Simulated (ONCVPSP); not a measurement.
# Pseudopotential generation for tungsten: ONCV, PBE

Task: generate the file, and judge it by its errors in other configurations, its logarithmic derivatives, its ghosts and its cutoff.

Program: ONCVPSP 4.0.1.1 (patched build). Reference atom: PBE, scalar-relativistic, spherical and spin-unpolarised. All values are calculated.

### 1 Settings

Typed settings, in words:

| Property | Result |
| --- | --- |
| element | tungsten (W, Z = 74) |
| type | optimised norm-conserving Vanderbilt (ONCV) |
| frozen core | [Kr] 4d10 4f14 |
| valence charge | 14 |
| reference configuration | 5s2 5p6 5d4 6s2 |
| partial waves | 5s+6s: rc 2.00 bohr, ncon 3, nbas 7, qcut 4.7 1/bohr, 2 projectors; 5p: rc 1.15 bohr, ncon 4, nbas 8, qcut 6.9 1/bohr, 2 projectors, debl 1.9 Ha; 5d: rc 2.85 bohr, ncon 5, nbas 10, qcut 5.6 1/bohr, 2 projectors, debl 1.1 Ha |
| local potential | polynomial inside 0.90 bohr (lpopt 1, dvloc0 0 Ha) |
| core correction | Teter function, fcfact 1.75, rcfact 1.2 |

An earlier all-electron run gives the scale for the radii.

All-electron outer shells of the reference configuration (PBE, scalar-relativistic, ld1.x):

```
shell  level (eV)  outermost node (bohr)  outermost maximum (bohr)
   5s      -79.07                   0.53                      0.96
   5p      -43.20                   0.57                      1.09
   4f      -33.21                      –                      0.43
   6s       -5.71                   1.28                      2.67
   5d       -4.48                   0.63                      1.49
   6p       -1.36                   1.54                      3.75
```

### 2 The generation run

Contents of W.dat:

```
# ATOM AND REFERENCE CONFIGURATION
# atsym  z   nc   nv     iexc    psfile
  W 74.00   10    4        4      upf
#
#   n    l    f
    1    0    2.00
    2    0    2.00
    2    1    6.00
    3    0    2.00
    3    1    6.00
    3    2   10.00
    4    0    2.00
    4    1    6.00
    4    2   10.00
    4    3   14.00
    5    0    2.00
    5    1    6.00
    5    2    4.00
    6    0    2.00
#
# PSEUDOPOTENTIAL AND OPTIMIZATION
# lmax
    2
#
#   l,   rc,      ep,       ncon, nbas, qcut
    0    2.00    0.00    3    7    4.70
    1    1.15    0.00    4    8    6.90
    2    2.85    0.00    5   10    5.60
#
# LOCAL POTENTIAL
# lloc, lpopt,  rc(5),   dvloc0
    4    1    0.90    0.00
#
# VANDERBILT-KLEINMAN-BYLANDER PROJECTORs
# l, nproj, debl
    0    2    3.20
    1    2    1.90
    2    2    1.10
#
# MODEL CORE CHARGE
# icmod, fcfact, rcfact
    3    1.75    1.20
#
# LOG DERIVATIVE ANALYSIS
# epsh1, epsh2, depsh
   -4.00    5.00    0.02
#
# OUTPUT GRID
# rlmax, drl
    6.00    0.01
#
# TEST CONFIGURATIONS
# ncnf
    4
# nvcnf
#   n    l    f
    4
    5    0    2.00
    5    1    6.00
    5    2    4.00
    6    0    1.00
#
    4
    5    0    2.00
    5    1    6.00
    5    2    4.00
    6    0    0.00
#
    4
    5    0    2.00
    5    1    6.00
    5    2    3.00
    6    0    0.00
#
    5
    5    0    2.00
    5    1    6.00
    5    2    4.00
    6    0    0.00
    6    1    2.00
#
```

On the command line:

```console
oncvpsp.x < W.dat > W.out
```

Output in W.out (without the consistency checks and plot data):

```text
ONCVPSP  (Optimized Norm-Conservinng Vanderbilt PSeudopotential)
scalar-relativistic version 4.0.1.1, modified

#   n    l    f        energy (Ha)
    1    0    2.00    -2.5540165E+03
    2    0    2.00    -4.4081250E+02
    2    1    6.00    -3.8546869E+02
    3    0    2.00    -1.0152223E+02
    3    1    6.00    -8.5135760E+01
    3    2   10.00    -6.6302367E+01
    4    0    2.00    -2.0944040E+01
    4    1    6.00    -1.5570103E+01
    4    2   10.00    -8.7621447E+00
    4    3   14.00    -1.2203271E+00
    5    0    2.00    -2.9058909E+00
    5    1    6.00    -1.5876493E+00
    5    2    4.00    -1.6464925E-01
    6    0    2.00    -2.0995059E-01

Reference configufation results
  iterations    36
  all-electron total energy (Ha)   -1.61425134D+04

Begin loop to  construct optimized pseudo wave functions
and semi-local pseudopoentials for all angular momenta

Calculating optimized projector #   1

 for l=   0

    Fraction of norm inside rc  0.984906
    Optimizing pswf for qcut=   4.69 a_B^-1,  ecut=  11.00 Ha
    Residual kinetic energy error=  9.99D-06 Ha

    Energy error per electron        Cutoff
         Ha          eV             Ha
         0.01000     0.27211        5.15
         0.00100     0.02721        6.73
         0.00010     0.00272        8.19
         0.00001     0.00027       10.44

Calculating optimized projector #   2

 for l=   0

    Fraction of norm inside rc  0.121050
    Optimizing pswf for qcut=   4.69 a_B^-1,  ecut=  11.00 Ha
    Residual kinetic energy error=  1.18D-04 Ha

    Energy error per electron        Cutoff
         Ha          eV             Ha
         0.01000     0.27211        4.07
         0.00100     0.02721        5.65
         0.00010     0.00272       11.70
         0.00001     0.00027       45.89

   Wellstate for l =  1  n =  6
     eigenvalue =   0.3124
     asymptotic potential =   0.8124
     half-point radius =  3.4821

Calculating optimized projector #   1

 for l=   1

    Fraction of norm inside rc  0.445941
    Optimizing pswf for qcut=   6.90 a_B^-1,  ecut=  23.80 Ha
    Residual kinetic energy error=  6.73D-03 Ha

    Energy error per electron        Cutoff
         Ha          eV             Ha
         0.01000     0.27211       22.19
         0.00100     0.02721       77.72
         0.00010     0.00272      146.11
         0.00001     0.00027      166.96

Calculating optimized projector #   2

 for l=   1

    Fraction of norm inside rc  0.067086
    Optimizing pswf for qcut=   6.90 a_B^-1,  ecut=  23.80 Ha
    Residual kinetic energy error=  2.01D-03 Ha

    Energy error per electron        Cutoff
         Ha          eV             Ha
         0.01000     0.27211       16.26
         0.00100     0.02721       28.16
         0.00010     0.00272      171.50
         0.00001     0.00027      209.10

   Wellstate for l =  2  n =  7
     eigenvalue =   0.9354
     asymptotic potential =   1.4354
     half-point radius =  6.0466

Calculating optimized projector #   1

 for l=   2

    Fraction of norm inside rc  0.824633
    Optimizing pswf for qcut=   5.60 a_B^-1,  ecut=  15.69 Ha
    Residual kinetic energy error=  1.31D-06 Ha

    Energy error per electron        Cutoff
         Ha          eV             Ha
         0.01000     0.27211        8.71
         0.00100     0.02721       11.03
         0.00010     0.00272       12.90
         0.00001     0.00027       14.32

Calculating optimized projector #   2

 for l=   2

    Fraction of norm inside rc  0.180889
    Optimizing pswf for qcut=   5.60 a_B^-1,  ecut=  15.69 Ha
    Residual kinetic energy error=  5.20D-06 Ha

    Energy error per electron        Cutoff
         Ha          eV             Ha
         0.01000     0.27211        8.72
         0.00100     0.02721       11.36
         0.00010     0.00272       13.40
         0.00001     0.00027       15.28

Construct Vanderbilt / Kleinmman-Bylander projectors

B matrix Hermiticity error, ll=   0
   1   2    3.5638E-04

  Orthonormal projector coefficients  1.3815E+01  1.7127E+00

B matrix Hermiticity error, ll=   1
   1   2    2.7986E-04

  Orthonormal projector coefficients  1.7751E+01  5.3674E+00

B matrix Hermiticity error, ll=   2
   1   2   -7.4945E-05

  Orthonormal projector coefficients  6.2627E+00 -8.3221E-01

Model core correction analysis
  based on d2Exc/dn_idn_j

d2excae - all-electron derivatives

   -2.864947D-02   -2.496484D-02   -1.054594D-02   -1.580830D-03
   -2.496484D-02   -2.512009D-02   -1.429828D-02   -2.556739D-03
   -1.054592D-02   -1.429828D-02   -1.789952D-02   -1.296839D-02
   -1.580716D-03   -2.556396D-03   -1.296653D-02   -2.405101D-02

d2excps - pseudofunction derivatives with no core correction

   -6.019000D-02   -3.241701D-02   -1.084864D-02   -4.268729D-03
   -3.241654D-02   -3.285443D-02   -1.602964D-02   -2.958809D-03
   -1.084833D-02   -1.602968D-02   -1.945297D-02   -1.321218D-02
   -4.271402D-03   -2.958469D-03   -1.321032D-02   -2.437748D-02

rms 2nd derivative error    8.621532E-03

rmatch, rhocmatch    0.9527    9.7099

Teter function model core charge with specified parameters

d2excps - pseudofunction derivatives with core correction

   -4.343421D-02   -2.797076D-02   -1.010622D-02   -2.937115D-03
   -2.797099D-02   -3.074737D-02   -1.571405D-02   -2.658864D-03
   -1.010623D-02   -1.571413D-02   -1.945323D-02   -1.316068D-02
   -2.937167D-03   -2.658482D-03   -1.315882D-02   -2.426752D-02

rms 2nd derivative error    4.175511E-03

Pseudoatom total energy  -68.251346

Diagnostic tests using Vanderbilt-Kleinman-Bylander pseudopotentials
  1 or more projectors used as specified by nproj input data

   l    rcore       rmatch      e in        delta e   norm test  slope test

   0   2.0002565   2.0609886  -2.9058909   0.0000100   1.0002062   1.0001872
   0   2.0002565   2.0609886  -0.2099506   0.0000169   0.9998868   0.9997402

   1   1.1536431   1.1886702  -1.5876493  -0.0000194   1.0001626   1.0002386
   1   1.1536431   1.1886702   0.3123507   0.0000212   1.0004836   1.0004836

   2   2.8639440   2.9508996  -0.1646492  -0.0000006   1.0000574   1.0000606
   2   2.8639440   2.9508996   0.9353508   0.0000078   1.0000953   1.0000953

 Testing for bound ghosts
   n   l    E NL Schr. Eq   E Basis Diag.   E Cutoff

   1   0       -2.905881       -2.905863     47.89
       0                       -0.249230     47.89  WARNING - GHOST(-)
   2   0       -0.209934       -0.192405     47.89

   2   1       -1.587669       -1.584700    226.45

   3   2       -0.164650       -0.164494     67.64

 Testing for highly-localized positive-energy ghosts
       l    <radius>/rc     E Basis Diag.   E Cutoff

       1        0.807881        9.690645    226.45  WARNING - GHOST(+)

Test configuration 0

   n   l     f        eae           eps        diff
   1   0  2.0000-2554.01648257
   2   0  2.0000 -440.81249975
   2   1  6.0000 -385.46869021
   3   0  2.0000 -101.52222840
   3   1  6.0000  -85.13576036
   3   2 10.0000  -66.30236720
   4   0  2.0000  -20.94403960
   4   1  6.0000  -15.57010256
   4   2 10.0000   -8.76214472
   4   3 14.0000   -1.22032709
   5   0  2.0000   -2.90589091   -2.90588087    1.00D-05
   5   1  6.0000   -1.58764932   -1.58766876   -1.94D-05
   5   2  4.0000   -0.16464925   -0.16464983   -5.81D-07
   6   0  2.0000   -0.20995059   -0.20993364    1.69D-05

    Total energies and differences
      AE_ref= -1.61425134D+04  AE_tst= -1.61425134D+04  dif=  0.00D+00
      PS_ref= -6.82513456D+01  PS_tst= -6.82513456D+01  dif= -4.83D-13
      PSP excitation error=  4.83D-13

Test configuration 1

   n   l     f        eae           eps        diff
   1   0  2.0000-2554.29339267
   2   0  2.0000 -441.08744223
   2   1  6.0000 -385.74369191
   3   0  2.0000 -101.79738334
   3   1  6.0000  -85.41091876
   3   2 10.0000  -66.57739252
   4   0  2.0000  -21.21929772
   4   1  6.0000  -15.84531711
   4   2 10.0000   -9.03722917
   4   3 14.0000   -1.49534176
   5   0  2.0000   -3.18114191   -3.18490978   -3.77D-03
   5   1  6.0000   -1.86379527   -1.86484785   -1.05D-03
   5   2  4.0000   -0.43098130   -0.43116572   -1.84D-04
   6   0  1.0000   -0.44766545   -0.44766398    1.47D-06

    Total energies and differences
      AE_ref= -1.61425134D+04  AE_tst= -1.61421869D+04  dif=  3.26D-01
      PS_ref= -6.82513456D+01  PS_tst= -6.79247401D+01  dif=  3.27D-01
      PSP excitation error= -1.43D-04

Test configuration 2

   n   l     f        eae           eps        diff
   1   0  2.0000-2554.61257383
   2   0  2.0000 -441.40399517
   2   1  6.0000 -386.06033646
   3   0  2.0000 -102.11383988
   3   1  6.0000  -85.72738216
   3   2 10.0000  -66.89373317
   4   0  2.0000  -21.53583630
   4   1  6.0000  -16.16181158
   4   2 10.0000   -9.35356450
   4   3 14.0000   -1.81143461
   5   0  2.0000   -3.49679521   -3.50372087   -6.93D-03
   5   1  6.0000   -2.17922323   -2.18112678   -1.90D-03
   5   2  4.0000   -0.73062511   -0.73082210   -1.97D-04

    Total energies and differences
      AE_ref= -1.61425134D+04  AE_tst= -1.61416107D+04  dif=  9.03D-01
      PS_ref= -6.82513456D+01  PS_tst= -6.73484262D+01  dif=  9.03D-01
      PSP excitation error= -2.33D-04

Test configuration 3

   n   l     f        eae           eps        diff
   1   0  2.0000-2555.09139038
   2   0  2.0000 -441.88462466
   2   1  6.0000 -386.54100199
   3   0  2.0000 -102.59157382
   3   1  6.0000  -86.20512918
   3   2 10.0000  -67.37199265
   4   0  2.0000  -22.01305344
   4   1  6.0000  -16.63916079
   4   2 10.0000   -9.83111873
   4   3 14.0000   -2.28795387
   5   0  2.0000   -3.96754052   -3.97522913   -7.69D-03
   5   1  6.0000   -2.63955155   -2.64179472   -2.24D-03
   5   2  3.0000   -1.14320517   -1.14196480    1.24D-03

    Total energies and differences
      AE_ref= -1.61425134D+04  AE_tst= -1.61406779D+04  dif=  1.84D+00
      PS_ref= -6.82513456D+01  PS_tst= -6.64158938D+01  dif=  1.84D+00
      PSP excitation error=  1.30D-05

Test configuration 4

   n   l     f        eae           eps        diff
   1   0  2.0000-2554.12999045
   2   0  2.0000 -440.92412088
   2   1  6.0000 -385.58027173
   3   0  2.0000 -101.63435838
   3   1  6.0000  -85.24788010
   3   2 10.0000  -66.41435067
   4   0  2.0000  -21.05643923
   4   1  6.0000  -15.68244262
   4   2 10.0000   -8.87432693
   4   3 14.0000   -1.33243451
   5   0  2.0000   -3.01844930   -3.02370686   -5.26D-03
   5   1  6.0000   -1.70025540   -1.70165088   -1.40D-03
   5   2  4.0000   -0.26252537   -0.26245262    7.28D-05
   6   1  2.0000   -0.10078846   -0.10077885    9.60D-06

    Total energies and differences
      AE_ref= -1.61425134D+04  AE_tst= -1.61421731D+04  dif=  3.40D-01
      PS_ref= -6.82513456D+01  PS_tst= -6.79108389D+01  dif=  3.41D-01
      PSP excitation error= -2.13D-04
```

Run time: 4.1 s. Hardware: 1 thread of Intel Xeon 6975P-C, shared host.

All-electron and pseudo partial waves u(r) = r·R(r), from the program's wave files:

| r (bohr) | 5p AE | 5p PS |
| --- | --- | --- |
| 0.143 | 0.3612 | 0.0262 |
| 0.285 | -0.3218 | 0.1002 |
| 0.428 | -0.4857 | 0.2393 |
| 0.570 | -0.0053 | 0.4362 |
| 0.713 | 0.5202 | 0.6571 |
| 0.855 | 0.8627 | 0.8739 |
| 0.998 | 1.0181 | 1.0167 |
| 1.140 | 1.0365 | 1.0363 |
| 1.283 | 0.9726 | 0.9724 |
| 1.425 | 0.8682 | 0.8681 |
| 1.568 | 0.7489 | 0.7488 |
| 1.710 | 0.6318 | 0.6317 |
| 1.853 | 0.5237 | 0.5236 |
| 1.995 | 0.4294 | 0.4294 |
| 2.138 | 0.3485 | 0.3484 |
| 2.280 | 0.2812 | 0.2812 |
| 2.423 | 0.2254 | 0.2254 |
| 2.565 | 0.1802 | 0.1802 |
| 2.708 | 0.1433 | 0.1433 |
| 2.850 | 0.1138 | 0.1138 |
| 2.992 | 0.0902 | 0.0902 |
| 3.135 | 0.0712 | 0.0712 |
| 3.278 | 0.0561 | 0.0561 |
| 3.420 | 0.0442 | 0.0442 |
| 3.563 | 0.0347 | 0.0347 |
| 3.705 | 0.0273 | 0.0272 |

Densities times 4π (e/bohr³); a dash where the program caps the true core:

| r (bohr) | pseudo valence | true core | model core |
| --- | --- | --- | --- |
| 0.143 | 7.837 | – | 16.17 |
| 0.428 | 8.099 | – | 10.84 |
| 0.713 | 9.52 | – | 4.716 |
| 0.998 | 9.223 | 7.149 | 1.219 |
| 1.283 | 5.422 | 1.252 | 0.1504 |
| 1.568 | 2.619 | 0.2732 | 0.003652 |
| 1.853 | 1.263 | 0.06724 | 0.0003242 |
| 2.138 | 0.6678 | 0.01792 | 6.2e-05 |
| 2.423 | 0.3962 | 0.005064 | 1.266e-05 |
| 2.708 | 0.2533 | 0.001499 | 4.26e-06 |
| 2.992 | 0.1674 | 0.0004622 | 1.162e-06 |
| 3.278 | 0.1113 | 0.0001456 | 5.428e-07 |
| 3.563 | 0.07419 | 4.716e-05 | 0 |

### 3 The configuration tests of the same run

Excitation and ionisation energies from 5s2 5p6 5d4 6s2, with the error of the potential.

```tsv
valence configuration	charge	ΔE all-electron (eV)	error AE − PS (meV)
5s2 5p6 5d4 6s1	+1	8.883	-3.9
5s2 5p6 5d4 6s0	+2	24.563	-6.3
5s2 5p6 5d3 6s0	+3	49.946	+0.4
5s2 5p6 5d4 6s0 6p2	0	9.260	-5.8
```

### 4 Does it scatter like the atom?

Taken from the files of the generation run. The phase is arctan(r·R′/R) of the radial function R, unwrapped, with energies in Ha. A pole is an energy at which the radial function vanishes at the test radius. The pseudo phase is shifted by a multiple of π to meet the all-electron one at the reference energy. Levels narrower than the energy grid can be missing from the poles. The last column is the largest difference on the grid between −0.5 and +0.5 Ha.

| channel | radius (bohr) | reference (Ha) | poles AE | poles PS | window around the reference with phases within 0.05 rad (Ha) | largest difference near zero (rad) |
| --- | --- | --- | --- | --- | --- | --- |
| s | 2.02 | -0.21 | -2.78, 3.47 | -2.78, -0.25, 3.50 | above -0.2 | 3.140 |
| p | 1.17 | -1.59 | 4.33 | 4.27 | the whole range | 0.000 |
| d | 2.90 | -0.16 | 0.03, 2.56 | 0.03, 2.58 | below 3.8 | 0.000 |

Phases (rad) along the scan:

| E (Ha) | s AE | s PS | p AE | p PS |
| --- | --- | --- | --- | --- |
| -3.98 | 1.273 | 4.414 | 0.483 | 0.481 |
| -3.50 | 1.161 | 4.301 | 0.209 | 0.208 |
| -3.02 | -0.800 | 2.341 | -0.125 | -0.126 |
| -2.54 | -1.709 | 1.433 | -0.462 | -0.462 |
| -2.06 | -1.823 | 1.318 | -0.738 | -0.738 |
| -1.58 | -1.915 | 1.225 | -0.940 | -0.940 |
| -1.10 | -2.041 | 1.099 | -1.084 | -1.084 |
| -0.62 | -2.276 | 0.863 | -1.189 | -1.189 |
| -0.14 | -2.827 | -2.826 | -1.268 | -1.268 |
| 0.34 | -3.717 | -3.708 | -1.329 | -1.329 |
| 0.82 | -4.214 | -4.206 | -1.377 | -1.377 |
| 1.30 | -4.425 | -4.419 | -1.417 | -1.417 |
| 1.78 | -4.536 | -4.531 | -1.450 | -1.450 |
| 2.26 | -4.606 | -4.601 | -1.478 | -1.479 |
| 2.74 | -4.655 | -4.652 | -1.504 | -1.504 |
| 3.22 | -4.694 | -4.691 | -1.526 | -1.527 |
| 3.70 | -4.729 | -4.727 | -1.546 | -1.548 |
| 4.18 | -4.762 | -4.761 | -1.565 | -1.567 |
| 4.66 | -4.797 | -4.800 | -1.583 | -1.586 |

### 5 Plane-wave cutoff and ghosts

From the same output: the cutoffs (Ha) at which the residual kinetic energy of the hardest occupied pseudo-wave falls to 1 and 0.1 mHa per electron are 78 Ha and 146 Ha.

The program's own ghost test: GHOST(-) flagged for s at -6.8 eV; GHOST(+) flagged for p at 263.7 eV.

Cutoff (Ha) at which the first wave of each channel reaches a given error (Ha per electron):

| error | s | p | d |
| --- | --- | --- | --- |
| 1.0e-02 | 5.2 | 22.2 | 8.7 |
| 3.2e-03 | 6.1 | 32.3 | 10.0 |
| 1.0e-03 | 6.7 | 77.7 | 11.0 |
| 3.2e-04 | 7.4 | 130.6 | 12.1 |
| 1.0e-04 | 8.2 | 146.1 | 12.9 |
| 3.2e-05 | 9.1 | 156.5 | 13.6 |
| 1.0e-05 | 10.4 | 167.0 | 14.3 |

### 6 Results

```
                                                quantity                          value
  cutoffs for 1 and 0.1 mHa per electron, occupied waves               78 Ha and 146 Ha
                                            bound ghosts                  s at -6.78 eV
                                          GHOST(+) flags                    p at 264 eV
                            largest test error (AE − PS)  -6.3 meV, for 5s2 5p6 5d4 6s0
largest phase difference near zero energy, channels read                      3.140 rad
 rms error of d²Exc/dn², without and with the model core              8.62 and 4.18 mHa
```

It has a bound ghost (s), a state that the atom doesn't have, and that rules the file out. By total energies transferability is good: the largest error is 6.3 meV on 24.6 eV, for 5s2 5p6 5d4 6s0. Atomic tests can pass in spite of a ghost, since they solve only for the levels asked. It counts as very hard, with 78 Ha needed at the looser tolerance. At the looser tolerance the 5p wave is the slowest; 5d needs 11 Ha. Of the channels read, s scatters worst near zero energy, by up to 3.14 rad (at the energies tabulated). A step near π is an extra or missing state, not a misfit of shape. The pseudo curves have a pole with no partner nearby in the atom's: s at -0.25 Ha. The program also flags highly localised states, GHOST(+) (p). These are tests on the free atom; a crystal test is still owed.
